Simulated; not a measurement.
# LiTlF4: properties of a relaxed candidate, part 2 of 2

This session takes a relaxed cell of LiTlF4 and sets out to see whether it has a gap, which orbitals make up the states near it and how charge is shared, tighten the relaxation and compute its phonons.

DFT PBE, scalar-relativistic, plane waves, PAW. Earlier steps stand in the parts before.

## Step 6: Force constants and dispersion

input.yaml reads:

```yaml
crystal:
  lattice:
    - [3.7666240463, 0.0, 0.0]
    - [0.0, 3.7666240463, 0.0]
    - [0.0, 0.0, 5.3061257698]
  atoms:
    - { symbol: Li, position: [0.0, 0.0, 0.0] }
    - { symbol: Tl, position: [0.5, 0.5, 0.5] }
    - { symbol: F, position: [0.5, 0.0, 0.2502956022] }
    - { symbol: F, position: [0.0, 0.5, 0.7497043978] }
    - { symbol: F, position: [0.5, 0.0, 0.7497043978] }
    - { symbol: F, position: [0.0, 0.5, 0.2502956022] }
basis:
  ecutwfc: 420
kpoints:
  mp_grid: { grid: [8, 8, 6] }
hamiltonian:
  xc: pbe
scf:
  occupations: { method: fixed }
output:
  eigenvalues: true
phonons:
  method: dfpt
  dielectric: true
  rigid_motions: translations
  eigenvectors: true
  qmesh: [2, 2, 1]
  temperatures: { t_max: 1000, t_step: 100 }
  qpath:
    path:
      - [[0.0, 0.0, 0.0], [0.0, 0.5, 0.0], [0.5, 0.5, 0.0], [0.0, 0.0, 0.0], [0.0, 0.0, 0.5], [0.0, 0.5, 0.5], [0.5, 0.5, 0.5], [0.0, 0.0, 0.5]]
      - [[0.0, 0.5, 0.0], [0.0, 0.5, 0.5]]
      - [[0.5, 0.5, 0.0], [0.5, 0.5, 0.5]]
    npoints: 8
```

Command:

```
dft run input.yaml --threads 1 --pin off --max-ram 2048MiB --backend cpu --events-out ev --progress --plain --runs-dir out
```

The program printed:

```text
Warning: phonons: the dynamical matrix that this run interpolates holds no multipole term above the dipole-dipole one, and a site of this crystal is no centre of inversion, so its interpolated transverse optical and acoustic branches and sound speeds can stay off near Gamma, and the density of states and the thermodynamics with them. What a run solves at a wave vector of phonons.qpoints, Gamma apart, where the deck admits one, is free of this, and under fd what a larger phonons.supercell samples
Warning: RAYON_NUM_THREADS=1 ignored (pool sized by the plan → 1); use --threads N
Engine: dft, aarch64-unknown-linux-gnu
Pseudopotentials: kind: paw
Pseudopotential: Li, paw, valence charge 3, recommended cutoff 420 eV (normal), Li.paw
Pseudopotential: Tl, paw, valence charge 13, recommended cutoff 420 eV (normal), Tl.paw
Pseudopotential: F, paw, valence charge 7, recommended cutoff 420 eV (normal), F.paw
Functional definition: PBE
  parameter kappa = 0.804
  parameter beta = 0.06672455060314922
  exchange = pbe_x(kappa = kappa, mu = beta*pi^2/3)
  correlation = pbe_c(beta = beta)
Crystal: 6 atoms, lattice volume = 75.280 Å³
Basis set: ecut = 420 eV, 1465 PW (Γ), exchange–correlation on 54×54×72 points (8 copies of the dense FFT grid, shifted against one another)
Bands: 28, of which v1, the nominal top of the filled ones, is band 22 counted from 1 (21 counted from 0)
Symmetry: 16 space group operations
k-points: 196 of 384 (irreducible under 1 space group operation, time reversal used)
Non-local potential: Li, projectors of the file, l = 0: 3, l = 1: 2, l = 2: 1
Non-local potential: Tl, projectors of the file, l = 0: 2, l = 1: 2, l = 2: 2, l = 3: 1
Non-local potential: F, projectors of the file, l = 0: 2, l = 1: 2, l = 2: 1
PAW form: soft (Blöchl's): semilocal exchange-correlation on the pseudo side does not see the compensation charge
PAW one-centre angular grid: Li, 110 points (default); XC on 64 Gauss nodes
PAW one-centre angular grid: Tl, 590 points (default); XC on 64 Gauss nodes
PAW one-centre angular grid: F, 110 points (default); XC on 64 Gauss nodes
Initial density: superposition of atomic densities (neutral atoms: chi_scale 0, normalization atom), corrected by the library's trained network
Initial wavefunctions: pseudopotential atomic-orbital guess
Functional: x = pbe(κ = 0.804, μ = 0.2195149727645171), c = pbe(β = 0.06672455060314922)
SCF iter   1: F=—  HF=-14883.940510 eV  |F-HF|=—  |Δ(HF+E_count)|=         —  Δρ=2.93e-3  dr2=7.40e-3  ethr=1.77e-3  ⟨swp⟩=5.0  Hψ=22030  notcnv=0  defer=771
preconditioner: auto → Resta (q_TF=auto, 2.495 Å⁻¹)  ε∞=3.7  [insulator: Δε(μ)=1.991 eV  Ē_g=17.033 eV  n_scr=20 (ndim 8)  ℏωp=27.7 eV  f_vac=0.117  ε∞_Penn≈3.7]
SCF iter   2: F=—  HF=-14883.938799 eV  |F-HF|=—  |Δ(HF+E_count)|=   1.71e-3  Δρ=1.62e-3  dr2=1.67e-3  ethr=1.68e-5  ⟨swp⟩=2.6  Hψ=10477  notcnv=0  defer=780
SCF iter   3: F=—  HF=-14883.938774 eV  |F-HF|=—  |Δ(HF+E_count)|=   2.51e-5  Δρ=6.49e-4  dr2=2.39e-4  ethr=3.80e-6  ⟨swp⟩=2.0  Hψ=8528  notcnv=0  defer=780
SCF iter   4: F=—  HF=-14883.938773 eV  |F-HF|=—  |Δ(HF+E_count)|=   6.45e-7  Δρ=1.67e-4  dr2=1.95e-5  ethr=5.43e-7  ⟨swp⟩=2.0  Hψ=7819  notcnv=0  defer=780
SCF iter   5: F=—  HF=-14883.938790 eV  |F-HF|=—  |Δ(HF+E_count)|=   1.68e-5  Δρ=4.56e-5  dr2=2.15e-6  ethr=4.43e-8  ⟨swp⟩=2.2  Hψ=8817  notcnv=0  defer=442
SCF iter   6: F=—  HF=-14883.938795 eV  |F-HF|=—  |Δ(HF+E_count)|=   4.85e-6  Δρ=8.52e-6  dr2=7.45e-8  ethr=4.88e-9  ⟨swp⟩=2.1  Hψ=7787  notcnv=0  defer=332
SCF iter   7: F=—  HF=-14883.938795 eV  |F-HF|=—  |Δ(HF+E_count)|=   2.13e-7  Δρ=1.61e-6  dr2=2.29e-9  ethr=1.69e-10  ⟨swp⟩=2.0  Hψ=8370  notcnv=0  defer=437
SCF iter   8: F=-14883.938795 eV  HF=-14883.938795 eV  |F-HF|=6.55e-11  |Δ(HF+E_count)|=   5.05e-9  Δρ=2.37e-7  dr2=5.61e-11  ethr=1.00e-12  ⟨swp⟩=10.9  Hψ=35922  notcnv=0
SCF 1 converged in 8 iterations: F = -14883.938795 eV  dr2 = 5.61e-11
DFPT response loops at Γ: preconditioner auto → Resta (q_TF=auto, 2.495 Å⁻¹)  ε∞=5.6 (no band partly filled); β = 1.00, the filter's whole step (`scf.mixing.beta` (0.50) is not read by the response loops at its default; to damp them type it under 1.00, their step now; it binds the ground state too); Broyden in place of MSR1
the response loops of the zone centre start from zero, take more passes and end by a threshold: the memory limit or budget leaves too little room for the subspace of the ground state's own states beside the solves, or none could be made (phonons.method)
```

It took 11 min on 1 thread of Arm Neoverse N1, shared host.

The run hit its time limit, so its numbers aren't used.

## Step 7: Linear response at Γ

Edit input.yaml of step 6 so:

```diff
@@ -27,9 +27 @@
   eigenvectors: true
-  qmesh: [2, 2, 1]
-  temperatures: { t_max: 1000, t_step: 100 }
-  qpath:
-    path:
-      - [[0.0, 0.0, 0.0], [0.0, 0.5, 0.0], [0.5, 0.5, 0.0], [0.0, 0.0, 0.0], [0.0, 0.0, 0.5], [0.0, 0.5, 0.5], [0.5, 0.5, 0.5], [0.0, 0.0, 0.5]]
-      - [[0.0, 0.5, 0.0], [0.0, 0.5, 0.5]]
-      - [[0.5, 0.5, 0.0], [0.5, 0.5, 0.5]]
-    npoints: 8
```

Command:

```
dft run input.yaml --threads 1 --pin off --max-ram 2048MiB --backend cpu --events-out ev --progress --plain --runs-dir out
```

The program printed:

```text
Warning: RAYON_NUM_THREADS=1 ignored (pool sized by the plan → 1); use --threads N
[... 10 set-up lines as earlier in the session ...]
Crystal: 6 atoms, lattice volume = 75.280 Å³
Basis set: ecut = 420 eV, 1465 PW (Γ), exchange–correlation on 54×54×72 points (8 copies of the dense FFT grid, shifted against one another)
Bands: 28, of which v1, the nominal top of the filled ones, is band 22 counted from 1 (21 counted from 0)
[... 1 set-up line as earlier in the session ...]
k-points: 196 of 384 (irreducible under 1 space group operation, time reversal used)
[... 10 set-up lines as earlier in the session ...]
SCF iter   1: F=—  HF=-14883.940510 eV  |F-HF|=—  |Δ(HF+E_count)|=         —  Δρ=2.93e-3  dr2=7.40e-3  ethr=1.77e-3  ⟨swp⟩=5.0  Hψ=22030  notcnv=0  defer=771
preconditioner: auto → Resta (q_TF=auto, 2.495 Å⁻¹)  ε∞=3.7  [insulator: Δε(μ)=1.991 eV  Ē_g=17.033 eV  n_scr=20 (ndim 8)  ℏωp=27.7 eV  f_vac=0.117  ε∞_Penn≈3.7]
SCF iter   2: F=—  HF=-14883.938799 eV  |F-HF|=—  |Δ(HF+E_count)|=   1.71e-3  Δρ=1.62e-3  dr2=1.67e-3  ethr=1.68e-5  ⟨swp⟩=2.6  Hψ=10477  notcnv=0  defer=780
SCF iter   3: F=—  HF=-14883.938774 eV  |F-HF|=—  |Δ(HF+E_count)|=   2.51e-5  Δρ=6.49e-4  dr2=2.39e-4  ethr=3.80e-6  ⟨swp⟩=2.0  Hψ=8528  notcnv=0  defer=780
SCF iter   4: F=—  HF=-14883.938773 eV  |F-HF|=—  |Δ(HF+E_count)|=   6.45e-7  Δρ=1.67e-4  dr2=1.95e-5  ethr=5.43e-7  ⟨swp⟩=2.0  Hψ=7819  notcnv=0  defer=780
SCF iter   5: F=—  HF=-14883.938790 eV  |F-HF|=—  |Δ(HF+E_count)|=   1.68e-5  Δρ=4.56e-5  dr2=2.15e-6  ethr=4.43e-8  ⟨swp⟩=2.2  Hψ=8817  notcnv=0  defer=442
SCF iter   6: F=—  HF=-14883.938795 eV  |F-HF|=—  |Δ(HF+E_count)|=   4.85e-6  Δρ=8.52e-6  dr2=7.45e-8  ethr=4.88e-9  ⟨swp⟩=2.1  Hψ=7787  notcnv=0  defer=332
SCF iter   7: F=—  HF=-14883.938795 eV  |F-HF|=—  |Δ(HF+E_count)|=   2.13e-7  Δρ=1.61e-6  dr2=2.29e-9  ethr=1.69e-10  ⟨swp⟩=2.0  Hψ=8370  notcnv=0  defer=437
SCF iter   8: F=-14883.938795 eV  HF=-14883.938795 eV  |F-HF|=6.55e-11  |Δ(HF+E_count)|=   5.05e-9  Δρ=2.37e-7  dr2=5.61e-11  ethr=1.00e-12  ⟨swp⟩=10.9  Hψ=35922  notcnv=0
SCF 1 converged in 8 iterations: F = -14883.938795 eV  dr2 = 5.61e-11
DFPT response loops at Γ: preconditioner auto → Resta (q_TF=auto, 2.495 Å⁻¹)  ε∞=5.6 (no band partly filled); β = 1.00, the filter's whole step (`scf.mixing.beta` (0.50) is not read by the response loops at its default; to damp them type it under 1.00, their step now; it binds the ground state too); Broyden in place of MSR1
the response loops of the zone centre start from zero, take more passes and end by a threshold: the memory limit or budget leaves too little room for the subspace of the ground state's own states beside the solves, or none could be made (phonons.method)
```

Run time: 3.6 min. Hardware: 1 thread of Arm Neoverse N1, shared host.

It was stopped at the time limit.

## Step 8: What came out

The summary covers parts 1 to 2.

```
     quantity                          value
          gap  1.94 eV, indirect on the path
Bader charges  Li +0.93, Tl +1.85, F -0.70 e
```

The gap is 1.94 eV, with the valence top at M and the conduction bottom at Γ on the path. Of the projected weight, the top eV of the valence band is F 2p (97 %), and the lowest eV of the conduction band Tl 6s (47 %) and F 2p (35 %). By Bader's charges (1.9 e at most) the bonding is polar. Spin-orbit coupling is left out, which matters for the bands of Tl.
